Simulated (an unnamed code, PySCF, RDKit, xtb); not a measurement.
# C6H3ClZr: which of the isomers drawn lies lowest?

A sample of isomers of C6H3ClZr is drawn. Aim: find which of them has the lowest free energy at 298.15 K, then its properties. The sample is small against all isomers, and the most stable one of this formula need not be in it. One structure proposed beforehand is put among the starts (marked given), to see whether the search confirms or beats it.

The funnel: GFN2-xTB relaxations, single points with a density functional, relaxations at PBE0-D4/def2-SVP, harmonic vibrations (at GFN2-xTB), and a last energy at a higher level. All values are calculated.

1 further run of the same task is left out (set aside as unsound or not needed).

## (1) Possible bonding patterns

Isomers were drawn by moving bonds and hydrogen atoms under normal valences; this is a sample, not all of them. O–O, O–halogen and N–halogen bonds and N–N–N chains are not drawn. That gives 1 candidate.

| label | SMILES | spin |
| --- | --- | --- |
| c977 | C#[C][Zr]([Cl])([C]#C)[C]#C | singlet |

Candidates are built by distance geometry, with a force field where one applies, in up to four conformers (letters a to d). 6 more come from a given structure, shaken or with two atoms exchanged.

## (2) Cheap relaxation of all starts

All 8 starts are relaxed the same way. One of them, c812 (given structure shaken), in full:

start.xyz reads:

```xyz
11
c812
C      2.834632    -0.485843    -1.531262
C      2.147184    -0.347383    -0.746390
C     -0.838441    -0.545742     1.456766
C     -0.593420    -0.908661     2.657528
C     -1.623853     0.448892    -1.409683
C     -2.704121     0.730736    -2.273871
Cl     0.436008     2.069628     1.003191
Zr     0.319411     0.929516     0.948132
H      3.672829    -0.740754    -1.605420
H     -1.422616    -1.347316     3.579804
H     -3.426203     0.553857    -2.828217
```

On the command line:

```bash
$ xtb start.xyz --gfn 2 --opt
```

Output, shortened:

```text
* xtb version 6.7.1
[...]
          :  # basis functions                  47          :
[...]
          :  # electrons                        38          :
[...]
          :  Hamiltonian                  GFN2-xTB          :
[...]
          :  net charge                          0          :
          :  unpaired electrons                  0          :
[...]
   *** convergence criteria satisfied after 29 iterations ***
[...]
   *** GEOMETRY OPTIMIZATION CONVERGED AFTER 38 ITERATIONS ***
[...]
   *** convergence criteria satisfied after 3 iterations ***
[...]
         ::                     SUMMARY                     ::
         :::::::::::::::::::::::::::::::::::::::::::::::::::::
         :: total energy             -20.347855990583 Eh    ::
         :: gradient norm              0.000818705939 Eh/a0 ::
         :: HOMO-LUMO gap              2.649770690048 eV    ::
         ::.................................................::
         :: SCC energy               -20.758970721392 Eh    ::
         :: -> isotropic ES            0.037722540546 Eh    ::
         :: -> anisotropic ES         -0.008666774323 Eh    ::
         :: -> anisotropic XC          0.022554553798 Eh    ::
         :: -> dispersion             -0.007242289922 Eh    ::
         :: repulsion energy           0.411114730809 Eh    ::
         :: add. restraining           0.000000000000 Eh    ::
         :: total charge               0.000000000000 e     ::
         :::::::::::::::::::::::::::::::::::::::::::::::::::::
[...]
        19        2.0000           -0.3990400             -10.8584 (HOMO)
        20                         -0.3016627              -8.2087 (LUMO)
[...]
     #   Z          covCN         q      C6AA      α(0)
     1   6 C        1.922    -0.075    33.139     9.297
     2   6 C        1.786    -0.211    37.446     9.891
     3   6 C        1.786    -0.211    37.445     9.891
     4   6 C        1.922    -0.075    33.139     9.297
     5   6 C        1.786    -0.211    37.446     9.891
     6   6 C        1.922    -0.075    33.142     9.297
     7  17 Cl       0.734    -0.412   112.321    16.211
     8  40 Zr       3.190     1.078   101.508    24.243
     9   1 H        0.927     0.064     2.153     2.294
    10   1 H        0.927     0.064     2.153     2.294
    11   1 H        0.927     0.064     2.151     2.293
[...]
     #   Z sym  total        # sym  WBO       # sym  WBO       # sym  WBO
 ---------------------------------------------------------------------------
     1   6 C    3.973 --     2 C    2.886     9 H    0.952     8 Zr   0.118
     2   6 C    3.864 --     1 C    2.886     8 Zr   0.846
     3   6 C    3.864 --     4 C    2.886     8 Zr   0.846
     4   6 C    3.973 --     3 C    2.886    10 H    0.952     8 Zr   0.118
     5   6 C    3.865 --     6 C    2.886     8 Zr   0.847
     6   6 C    3.973 --     5 C    2.886    11 H    0.952     8 Zr   0.118
     7  17 Cl   1.057 --     8 Zr   0.935
     8  40 Zr   3.913 --     7 Cl   0.935     5 C    0.847     3 C    0.846
                             2 C    0.846     4 C    0.118     1 C    0.118
                             6 C    0.118
     9   1 H    0.994 --     1 C    0.952
    10   1 H    0.994 --     4 C    0.952
    11   1 H    0.994 --     6 C    0.952
[...]
molecular dipole:
                 x           y           z       tot (Debye)
 q only:       -0.192      -0.944      -0.326
   full:       -0.120      -0.567      -0.200       1.557
molecular quadrupole (traceless):
[...]
          | TOTAL ENERGY              -20.347855990583 Eh   |
          | GRADIENT NORM               0.000818705939 Eh/α |
          | HOMO-LUMO GAP               2.649770690048 eV   |
           -------------------------------------------------
[...]
```

## (3) The minima found

8 of the 8 relaxations converged; the search merged 5 into others by its test of bonds and energy. 3 distinct structures remain:

| label | start | SMILES after | spin | energy (kcal/mol) |
| --- | --- | --- | --- | --- |
| c977b | drawn | C#[C][Zr]([Cl])([C]#C)[C]#C | singlet | 0.0 |
| c693 | altered | C#[C][Zr]([Cl])([C]#C)[C]#C | triplet | 69.5 |
| c367 | altered | [CH][C][Zr]12([C][CH])[C][Cl]1[CH]2 ‡ | singlet | 168.5 |

‡ marks the bonded skeleton alone, with all bonds drawn single: no Lewis structure was assigned that passes a check against the bond lengths.

GFN2-xTB has no spin polarisation, so it can't rank spin states and is rough for open shells.

## (4) Screening with a density functional

A choice of the minima (the low ones first, few conformers of a pattern, up to a cap) and the lowest that fell apart get a single point at r2SCAN-D4/def2-SVP on the tight-binding geometry, and one at HF/STO-3G for comparison. Some singlets are also tried as triplets at the same geometry (label ending in t). The first, c977b:

input.yaml reads:

```yaml
basis:
  gaussian: {orbitals: def2-SVP}
crystal:
  periodic: [false, false, false]
  atoms:
    - symbol: C
      position_ang: [3.001808, 2.331783, 1.743183]
    - symbol: C
      position_ang: [2.163747, 1.512087, 1.440875]
    - symbol: C
      position_ang: [0.756948, -1.772549, 2.138927]
    - symbol: C
      position_ang: [0.833742, -2.768169, 2.823587]
    - symbol: C
      position_ang: [0.711633, -0.454636, -1.252861]
    - symbol: C
      position_ang: [0.767007, -0.724623, -2.431984]
    - symbol: Cl
      position_ang: [-1.472355, 1.024546, 1.303937]
    - symbol: Zr
      position_ang: [0.587087, 0.054914, 0.899060]
    - symbol: H
      position_ang: [3.736776, 3.046317, 2.006303]
    - symbol: H
      position_ang: [0.897448, -3.637585, 3.423590]
    - symbol: H
      position_ang: [0.812182, -0.959679, -3.463030]
hamiltonian: {xc: r2scan, dispersion: d4}
scf: {lower_state_search: off}
output: {orbitals: {seedname: orbitals}}
```

On the command line:

```bash
$ dft run input.yaml --threads 2 --pin off --max-ram 6090MiB --events-out events.jsonl --progress --plain --runs-dir runs
```

Output, shortened:

```text
Warning: RAYON_NUM_THREADS=2 ignored (pool sized by the plan → 2); use --threads N
Functional definition: r2SCAN
  name "r2SCAN"
[...]
1595 factors; their error is unknown
[...]
mean field -20058.11895967 eV, -737.1222758864 hartree, gradient 2.4e-6 eV, S^2 0.000000; 0 other end points of the search recorded, 0 dependent functions left out
reference -20058.11898789 eV, -737.1222769237 hartree; 34, 34 occupied and 114, 114 virtual orbitals, 1595 factors
Total energy: -20058.20247946 eV, -737.1253451822 hartree
Checks for a lower state left out: stability, starts, cluster_reference, orbital_swaps, neighbouring_geometries, increment
```

It took 2.1 s on 2 threads of Intel Xeon 6975P-C (Granite Rapids), shared host; peak memory 0.21 GiB.

Relative energies in kcal/mol, each column from its lowest structure that stays in one piece:

| label | SMILES | spin | GFN2-xTB | HF/STO-3G | r2SCAN-D4/def2-SVP |
| --- | --- | --- | --- | --- | --- |
| c977b | C#[C][Zr]([Cl])([C]#C)[C]#C | singlet | 0.0 | 0.0 | 0.0 |
| c693 | C#[C][Zr]([Cl])([C]#C)[C]#C | triplet | 69.5 | 94.5 | 85.5 |
| c367 | [CH][C][Zr]12([C][CH])[C][Cl]1[CH]2 ‡ | singlet | 168.5 | 293.6 | 190.7 |
| c367t | [CH][C][Zr]12([C][CH])[C][Cl]1[CH]2 ‡ | triplet | – | – | 196.4 |

‡ marks the bonded skeleton alone, with all bonds drawn single: no Lewis structure was assigned that passes a check against the bond lengths.

## (5) Third filter: density-functional geometries

3 candidates are relaxed at PBE0-D4/def2-SVP (chosen among the lowest in one piece, with other spins of them). The first, c977b:

input.yaml reads:

```yaml
crystal:
  periodic: [false, false, false]
  atoms:
    - {symbol: C, position_ang: [3.001808, 2.331783, 1.743183]}
    - {symbol: C, position_ang: [2.163747, 1.512087, 1.440875]}
    - {symbol: C, position_ang: [0.756948, -1.772549, 2.138927]}
    - {symbol: C, position_ang: [0.833742, -2.768169, 2.823587]}
    - {symbol: C, position_ang: [0.711633, -0.454636, -1.252861]}
    - {symbol: C, position_ang: [0.767007, -0.724623, -2.431984]}
    - {symbol: Cl, position_ang: [-1.472355, 1.024546, 1.303937]}
    - {symbol: Zr, position_ang: [0.587087, 0.054914, 0.899060]}
    - {symbol: H, position_ang: [3.736776, 3.046317, 2.006303]}
    - {symbol: H, position_ang: [0.897448, -3.637585, 3.423590]}
    - {symbol: H, position_ang: [0.812182, -0.959679, -3.463030]}
basis:
  gaussian:
    orbitals: def2-SVP
hamiltonian:
  xc: {name: PBE0}
  dispersion: d4
scf:
  lower_state_search: off
relax:
  f_tol: 0.006
```

On the command line:

```bash
$ dft run input.yaml --threads 2 --pin off --max-ram 6090MiB --events-out events.jsonl --progress --plain --runs-dir runs
```

Output, shortened:

```text
Warning: RAYON_NUM_THREADS=2 ignored (pool sized by the plan → 2); use --threads N
[...]
Functional definition: PBE0
  name "PBE0"
[...]
1673 factors; integrals over basis functions are off by at most 3.8e-4 eV
[...]
mean field -20049.72167412 eV, -736.8136813346 hartree, gradient 5.9e-6 eV, S^2 0.000000; 0 other end points of the search recorded, 0 dependent functions left out
[...]
reference -20049.72173620 eV, -736.8136836160 hartree; 34, 34 occupied and 114, 114 virtual orbitals, 1673 factors
relax step   1: F+E_penalty+E_count = -20049.99470236 eV  Δ(F+E_penalty+E_count) = +0.000e0 eV  max|allowed force component| = 2.362e0 eV/Å  Δτ_max = 0.0000 Å  (17 SCF iters, accepted)
[...]
relax step   6: F+E_penalty+E_count = -20050.12257478 eV  Δ(F+E_penalty+E_count) = -8.369e-5 eV  max|allowed force component| = 6.744e-3 eV/Å  Δτ_max = 0.0163 Å  (23 SCF iters, accepted)
[...]
Atom 2 at     0.731095    -1.700367     2.102959 Å, force    -0.000897     0.000232     0.000324 eV/Å
Atom 3 at     0.872022    -2.719894     2.772194 Å, force     0.002324    -0.000555    -0.000811 eV/Å
Atom 4 at     0.686943    -0.426495    -1.180658 Å, force    -0.000992     0.000272     0.000114 eV/Å
Atom 5 at     0.802938    -0.726720    -2.365386 Å, force     0.002276    -0.000746     0.000119 eV/Å
Atom 6 at    -1.573411     1.063837     1.317154 Å, force    -0.000847     0.000494     0.000187 eV/Å
Atom 7 at     0.508399     0.092404     0.912255 Å, force     0.000221    -0.000266    -0.000357 eV/Å
Atom 8 at     3.787657     2.937419     1.971338 Å, force    -0.000344    -0.000085    -0.000065 eV/Å
Atom 9 at     0.997513    -3.614985     3.358785 Å, force    -0.001170     0.000396     0.000384 eV/Å
Atom 10 at     0.906556    -0.990868    -3.404864 Å, force    -0.001150     0.000429     0.000028 eV/Å
Dipole moment:     0.362881    -0.169435    -0.070633 e Å
Checks for a lower state left out: stability, starts, cluster_reference, orbital_swaps, neighbouring_geometries, increment
```

Wall time 22 s (2 threads of Intel Xeon 6975P-C (Granite Rapids), shared host); peak memory 0.42 GiB.

Energy change by step (eV): 0.0000, -0.0864, -0.1265, -0.1274, -0.1278, -0.1279, -0.1279.

After the run. Bond lengths: C1–C2 1.228 Å, C3–C4 1.228 Å, C5–C6 1.228 Å, C2–Zr8 2.164 Å, C3–Zr8 2.164 Å, C5–Zr8 2.164 Å, Cl7–Zr8 2.333 Å, C1–H9 1.078 Å, C4–H10 1.078 Å, C6–H11 1.078 Å. Some angles: C1–C2–Zr8 179.2°, C4–C3–Zr8 179.3°, C6–C5–Zr8 179.3°, C2–Zr8–C3 109.0°, C2–Zr8–C5 109.0°, C2–Zr8–Cl7 110.0°, C3–Zr8–C5 109.0°, C3–Zr8–Cl7 110.0°, C5–Zr8–Cl7 110.0°, C2–C1–H9 179.9°.

## (6) The relaxed candidates

| label | spin | r2SCAN-D4/def2-SVP (kcal/mol) | PBE0-D4/def2-SVP, relaxed (kcal/mol) | time | note |
| --- | --- | --- | --- | --- | --- |
| c977b | singlet | 0.0 | 0.0 | 22 s |  |
| c693 | triplet | 85.5 | 59.6 | 2.7 min | rearranged to [CH][C][Zr]1([Cl])[C]([CH])[C]1[CH] ‡ |
| c367 | singlet | 190.7 | 178.7 | 39 s |  |

‡ marks the bonded skeleton alone, with all bonds drawn single: no Lewis structure was assigned that passes a check against the bond lengths.

c977b: Bond lengths: C1–C2 1.228 Å, C3–C4 1.228 Å, C5–C6 1.228 Å, C2–Zr8 2.164 Å, C3–Zr8 2.164 Å, C5–Zr8 2.164 Å, Cl7–Zr8 2.333 Å, C1–H9 1.078 Å, C4–H10 1.078 Å, C6–H11 1.078 Å. Some angles: C1–C2–Zr8 179.2°, C4–C3–Zr8 179.3°, C6–C5–Zr8 179.3°, C2–Zr8–C3 109.0°, C2–Zr8–C5 109.0°, C2–Zr8–Cl7 110.0°, C3–Zr8–C5 109.0°, C3–Zr8–Cl7 110.0°, C5–Zr8–Cl7 110.0°, C2–C1–H9 179.9°.

c693: Bond lengths: C1–C2 1.259 Å, C3–C4 1.259 Å, C5–C6 1.228 Å, C2–Zr8 2.194 Å, C3–Zr8 2.194 Å, C5–Zr8 2.195 Å, Cl7–Zr8 2.356 Å, C1–H9 1.077 Å, C4–H10 1.077 Å, C6–H11 1.077 Å. Some angles: C1–C2–Zr8 163.9°, C4–C3–Zr8 163.9°, C6–C5–Zr8 178.1°, C2–Zr8–C3 44.0°, C2–Zr8–C5 117.2°, C2–Zr8–Cl7 117.7°, C3–Zr8–C5 117.2°, C3–Zr8–Cl7 117.8°, C5–Zr8–Cl7 120.3°, C2–C1–H9 178.0°. A long bond or contact: C2–C3 1.645 Å.

c367: Bond lengths: C1–C2 1.228 Å, C3–C4 1.228 Å, C5–Cl7 1.687 Å, C2–Zr8 2.190 Å, C3–Zr8 2.190 Å, C5–Zr8 2.271 Å, C6–Zr8 2.045 Å, Cl7–Zr8 2.530 Å, C1–H9 1.077 Å, C4–H10 1.077 Å, C6–H11 1.099 Å. Some angles: C1–C2–Zr8 176.3°, C4–C3–Zr8 176.2°, C5–Cl7–Zr8 61.4°, Cl7–C5–Zr8 77.9°, C2–Zr8–C3 113.1°, C2–Zr8–C5 113.8°, C2–Zr8–C6 111.2°, C2–Zr8–Cl7 123.4°, C3–Zr8–C5 113.8°, C3–Zr8–C6 111.3°.

## (7) Harmonic analysis of the finalists

The lowest few go on as finalists. In this search the thermal terms come from GFN2-xTB at its own nearest minimum. The first, c977b:

start.xyz reads:

```xyz
11
c977b
C      2.991346     2.257076     1.718253
C      2.084964     1.481000     1.429559
C      0.731095    -1.700367     2.102959
C      0.872022    -2.719894     2.772194
C      0.686943    -0.426495    -1.180658
C      0.802938    -0.726720    -2.365386
Cl    -1.573411     1.063837     1.317154
Zr     0.508399     0.092404     0.912255
H      3.787657     2.937419     1.971338
H      0.997513    -3.614985     3.358785
H      0.906556    -0.990868    -3.404864
```

On the command line:

```bash
$ xtb start.xyz --gfn 2 --ohess tight
```

Output, shortened:

```text
* xtb version 6.7.1
[...]
          :  # basis functions                  47          :
[...]
          :  # electrons                        38          :
[...]
          :  Hamiltonian                  GFN2-xTB          :
[...]
          :  net charge                          0          :
          :  unpaired electrons                  0          :
[...]
   *** convergence criteria satisfied after 14 iterations ***
[...]
   *** GEOMETRY OPTIMIZATION CONVERGED AFTER 17 ITERATIONS ***
[...]
   *** convergence criteria satisfied after 3 iterations ***
[...]
         ::                     SUMMARY                     ::
         :::::::::::::::::::::::::::::::::::::::::::::::::::::
         :: total energy             -20.347865914586 Eh    ::
         :: gradient norm              0.000198903088 Eh/a0 ::
         :: HOMO-LUMO gap              2.651923852666 eV    ::
         ::.................................................::
         :: SCC energy               -20.759221158029 Eh    ::
         :: -> isotropic ES            0.037713753760 Eh    ::
         :: -> anisotropic ES         -0.008649915027 Eh    ::
         :: -> anisotropic XC          0.022432104861 Eh    ::
         :: -> dispersion             -0.007240340093 Eh    ::
         :: repulsion energy           0.411355243442 Eh    ::
         :: add. restraining           0.000000000000 Eh    ::
         :: total charge               0.000000000000 e     ::
         :::::::::::::::::::::::::::::::::::::::::::::::::::::
[...]
        19        2.0000           -0.3990635             -10.8591 (HOMO)
        20                         -0.3016070              -8.2071 (LUMO)
[...]
molecular dipole:
                 x           y           z       tot (Debye)
 q only:        0.901      -0.421      -0.175
   full:        0.538      -0.251      -0.105       1.533
molecular quadrupole (traceless):
[...]
          | TOTAL ENERGY              -20.347865914640 Eh   |
          | TOTAL ENTHALPY            -20.281453593873 Eh   |
          | TOTAL FREE ENERGY         -20.334606989381 Eh   |
          | GRADIENT NORM               0.000198729918 Eh/α |
[...]
```

## (8) Zero-point energy and free-energy terms

As xtb prints them, at 298.15 K, with its own treatment of low modes:

| label | SMILES | spin | lowest mode (cm⁻¹) | zero-point (kcal/mol) | G − E (kcal/mol) |
| --- | --- | --- | --- | --- | --- |
| c977b | C#[C][Zr]([Cl])([C]#C)[C]#C | singlet | 44 | 33.1 | 8.3 |
| c693 | [CH][C][Zr]1([Cl])[C]([CH])[C]1[CH] ‡ | triplet | 39 | 33.1 | 8.8 |
| c367 | [CH][C][Zr]12([C][CH])[C][Cl]1[CH]2 ‡ | singlet | 36 | 31.9 | 7.5 |

‡ marks the bonded skeleton alone, with all bonds drawn single: no Lewis structure was assigned that passes a check against the bond lengths.

## (9) The final energy

Each finalist gets a single point at CCSD(T)/def2-SVP.

c977b, CCSD(T)/def2-SVP:

input.yaml reads:

```yaml
crystal:
  periodic: [false, false, false]
  atoms:
    - symbol: C
      position_ang: [2.991346, 2.257076, 1.718253]
    - symbol: C
      position_ang: [2.084964, 1.481000, 1.429559]
    - symbol: C
      position_ang: [0.731095, -1.700367, 2.102959]
    - symbol: C
      position_ang: [0.872022, -2.719894, 2.772194]
    - symbol: C
      position_ang: [0.686943, -0.426495, -1.180658]
    - symbol: C
      position_ang: [0.802938, -0.726720, -2.365386]
    - symbol: Cl
      position_ang: [-1.573411, 1.063837, 1.317154]
    - symbol: Zr
      position_ang: [0.508399, 0.092404, 0.912255]
    - symbol: H
      position_ang: [3.787657, 2.937419, 1.971338]
    - symbol: H
      position_ang: [0.997513, -3.614985, 3.358785]
    - symbol: H
      position_ang: [0.906556, -0.990868, -3.404864]
basis:
  gaussian:
    orbitals: def2-SVP
magnetization:
  spin_polarized: false
correlation:
  method: ccsd_t
  frozen_orbitals: {Cl: 5, C: 1, Zr: 0, H: 0}
```

On the command line:

```bash
$ dft run input.yaml --threads 2 --pin off --max-ram 6090MiB --events-out events.jsonl --progress --plain --runs-dir runs
```

Output, shortened:

```text
Warning: RAYON_NUM_THREADS=2 ignored (pool sized by the plan → 2); use --threads N
Functional definition: HF
  name "HF"
[...]
1517 factors; integrals over basis functions are off by at most 1.3e-3 eV
[...]
mean field -19989.16775557 eV, -734.5883658726 hartree, gradient 2.7e-6 eV, S^2 0.000000; 0 other end points of the search recorded, 0 dependent functions left out
11 core orbitals not correlated: weight in the atoms' cores, before any rotation towards them, 1.000 or more for the frozen orbitals, at most 0.000 for the correlated occupied ones
reference -19989.16775557 eV, -734.5883658726 hartree; 23, 23 occupied and 114, 114 virtual orbitals, 1517 factors
second order -30.39444351 eV of doubles, -0.00000000 eV of singles
cycle   1  -30.01313434 eV  change    3.8e-1 eV  update   1.8e-1
[...]
cycle  11  -31.32940814 eV  change    1.8e-5 eV  update   9.4e-6
perturbative correction -1.51679311 eV, -0.0557411187 hartree
Total energy: -20022.01395682 eV, -735.7954415046 hartree
```

Wall time 23 s (2 threads of Intel Xeon 6975P-C (Granite Rapids), shared host); peak memory 1.5 GiB.

[end of part 1 of 2]
